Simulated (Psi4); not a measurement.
**GaH3F− ([GaFH3]-) at CAM-B3LYP/6-31G(d) (spherical functions, sweep point 8)**

Aim: the vertical ionisation energy of GaH3F− ([GaFH3]-) at CAM-B3LYP/6-31G* (spherical functions, sweep point 8), from 2 runs. 

The results are computed with Psi4 1.11.

4 further runs of the same task are left out: 2 for a known fault of the program, 2 set aside as unsound or not needed.

**1. The structure to begin with**

GaH3F−: 5 atoms, total charge -1, spin state singlet. SMILES: `[H][Ga-]([H])([H])[F]`. Geometry: a GFN2-xTB relaxation, a rough one for these elements and not checked as a minimum.

Bond lengths: Ga1–F2 1.780 Å, Ga1–H3 1.555 Å, Ga1–H4 1.553 Å, Ga1–H5 1.555 Å. Angles: F2–Ga1–H3 106.3°, F2–Ga1–H4 106.5°, F2–Ga1–H5 106.5°, H3–Ga1–H4 112.2°, H3–Ga1–H5 112.4°, H4–Ga1–H5 112.4°.

**2. The energy at CAM-B3LYP/6-31G(d) (spherical functions, sweep point 8)**

File calc.inp:

```
memory 1.6 GB

molecule mol {
  -1 1
  Ga    -0.001630     0.000950    -0.092090
  F      0.012090    -0.018880     1.687450
  H      1.487040     0.011700    -0.540050
  H     -0.751680     1.294240    -0.514180
  H     -0.745820    -1.288010    -0.541120
  symmetry c1
}

set globals {
  basis                6-31G*
  puream               true
  scf_type             pk
  dft_radial_points    99
  dft_spherical_points 590
}

e, wfn = energy("cam-b3lyp", return_wfn=True)
print_variables()
```

Command:

```console
psi4 calc.inp calc.out -n 1
```

calc.out:

```text
[...]
  Running in c1 symmetry.
[...]
  Nuclear repulsion =  120.580453360537604
[...]
  Multiplicity = 1
[...]
  Nalpha       = 22
  Nbeta        = 22
[...]
    Number of basis functions: 52
[...]
   @RKS iter   1: -2024.36475153966921   -1.74096e+00   5.66329e-02 ADIIS/DIIS
[...]
   @RKS iter   9: -2026.36200000490703   -5.95990e-08   8.59319e-07 DIIS
[...]
    Orbital Energies [Eh]
    ---------------------
    Doubly Occupied:
       1A   -372.365415     2A    -45.755700     3A    -40.512138
       4A    -40.512135     5A    -40.511612     6A    -24.452626
       7A     -5.338764     8A     -3.622028     9A     -3.621962
      10A     -3.621955    11A     -0.938453    12A     -0.658750
      13A     -0.658725    14A     -0.653551    15A     -0.653537
      16A     -0.653519    17A     -0.317034    18A     -0.201772
      19A     -0.201741    20A     -0.196875    21A     -0.117860
      22A     -0.117650
[...]
  @RKS Final Energy: -2026.36200000490703
   => Energetics <=
    Nuclear Repulsion Energy =            120.5804533605376037
    One-Electron Energy =               -3076.1024200208703405
    Two-Electron Energy =                 996.4660329083958459
    DFT Exchange-Correlation Energy =     -67.3060662529703535
    Empirical Dispersion Energy =           0.0000000000000000
    VV10 Nonlocal Energy =                  0.0000000000000000
    Total Energy =                      -2026.3620000049070313
[...]
 Multipole Moments:
 ------------------------------------------------------------------------------------
     Multipole            Electronic (a.u.)      Nuclear  (a.u.)        Total (a.u.)
 ------------------------------------------------------------------------------------
 L = 1.  Multiply by 2.5417464519 to convert [e a0] to [Debye]
 Dipole X            :          0.0005832           -0.0050553           -0.0044722
 Dipole Y            :         -0.0125472            0.0142607            0.0017136
 Dipole Z            :          1.1350044           -1.2459248           -0.1109204
 Magnitude           :                                                    0.1110238
[...]
```

Wall time 6.9 s (1 thread of Intel Xeon 6975P-C (Granite Rapids), shared host); peak memory 0.6 GiB.

**3. Doublet neutral GaH3F**

File fgah3.dat:

```
memory 1.6 GB

molecule {
  0 2
  Ga    -0.001630     0.000950    -0.092090
  F      0.012090    -0.018880     1.687450
  H      1.487040     0.011700    -0.540050
  H     -0.751680     1.294240    -0.514180
  H     -0.745820    -1.288010    -0.541120
  units angstrom
  symmetry c1
}

set basis 6-31G*
set reference uks
set puream true
set scf_type pk
set dft_radial_points 99
set dft_spherical_points 590
set maxiter 150

e_tot, wfn = energy("cam-b3lyp", return_wfn=True)
print_variables()
```

Command:

```console
psi4 -i fgah3.dat -o fgah3.out -n 1
```

fgah3.out:

```text
[...]
  Running in c1 symmetry.
[...]
  Nuclear repulsion =  120.580453360537604
[...]
  Multiplicity = 2
[...]
  Nalpha       = 22
  Nbeta        = 21
[...]
    Number of basis functions: 52
[...]
   @UKS iter   1: -2024.29332724812298   -1.66954e+00   5.63790e-02 DIIS/ADIIS
[...]
   @UKS iter  12: -2026.19922338514357   -1.49114e-08   5.12198e-07 DIIS
[...]
   @S^2 Observed:                7.622570636E-01
[...]
    Orbital Energies [Eh]
    ---------------------
    Alpha Occupied:
       1A   -372.646310     2A    -46.037116     3A    -40.795197
       4A    -40.792564     5A    -40.792286     6A    -24.732275
       7A     -5.619104     8A     -3.907160     9A     -3.900321
      10A     -3.899162    11A     -1.208745    12A     -0.944682
      13A     -0.938216    14A     -0.935775    15A     -0.930814
      16A     -0.929412    17A     -0.601738    18A     -0.489242
      19A     -0.464958    20A     -0.459851    21A     -0.421157
      22A     -0.375349
    Alpha Virtual:
      23A      0.041692    24A      0.089369    25A      0.098072
[...]
  @UKS Final Energy: -2026.19922338514357
   => Energetics <=
    Nuclear Repulsion Energy =            120.5804533605376037
    One-Electron Energy =               -3064.2507262943249771
    Two-Electron Energy =                 984.5716520914909324
    DFT Exchange-Correlation Energy =     -67.1006025428468718
    Empirical Dispersion Energy =           0.0000000000000000
    VV10 Nonlocal Energy =                  0.0000000000000000
    Total Energy =                      -2026.1992233851435685
[...]
 Multipole Moments:
 ------------------------------------------------------------------------------------
     Multipole            Electronic (a.u.)      Nuclear  (a.u.)        Total (a.u.)
 ------------------------------------------------------------------------------------
 L = 1.  Multiply by 2.5417464519 to convert [e a0] to [Debye]
 Dipole X            :          0.4852280           -0.0050553            0.4801727
 Dipole Y            :          0.0285328            0.0142607            0.0427935
 Dipole Z            :          0.3957664           -1.2459248           -0.8501584
 Magnitude           :                                                    0.9773261
[...]
```

Wall time 11 s (1 thread of Intel Xeon 6975P-C (Granite Rapids), shared host); peak memory 0.6 GiB.

**4. Summary of results**

At CAM-B3LYP/6-31G* (spherical functions, sweep point 8):

| quantity | value |
| --- | --- |
| singlet GaH3F−: total energy | -2026.36200 Eh |
| singlet GaH3F−: HOMO energy | -3.20 eV |
| singlet GaH3F−: LUMO energy | 6.45 eV |
| singlet GaH3F−: HOMO–LUMO gap (to an unbound level, set by the basis) | 9.66 eV |
| doublet neutral GaH3F: total energy | -2026.19922 Eh |
| doublet neutral GaH3F: dipole moment | 2.48 D |
| doublet neutral GaH3F: HOMO energy (highest over α and β) | -9.51 eV |
| doublet neutral GaH3F: LUMO energy (lowest over α and β) | -5.67 eV |
| doublet neutral GaH3F: ⟨S²⟩ | 0.762 |
| vertical detachment energy (to the doublet neutral) | 4.429 eV |

What this shows: Removing an electron at fixed nuclei costs 4.43 eV (427 kJ/mol). The negative HOMO energy of the first species, 3.20 eV, lies 1.23 eV below that difference.
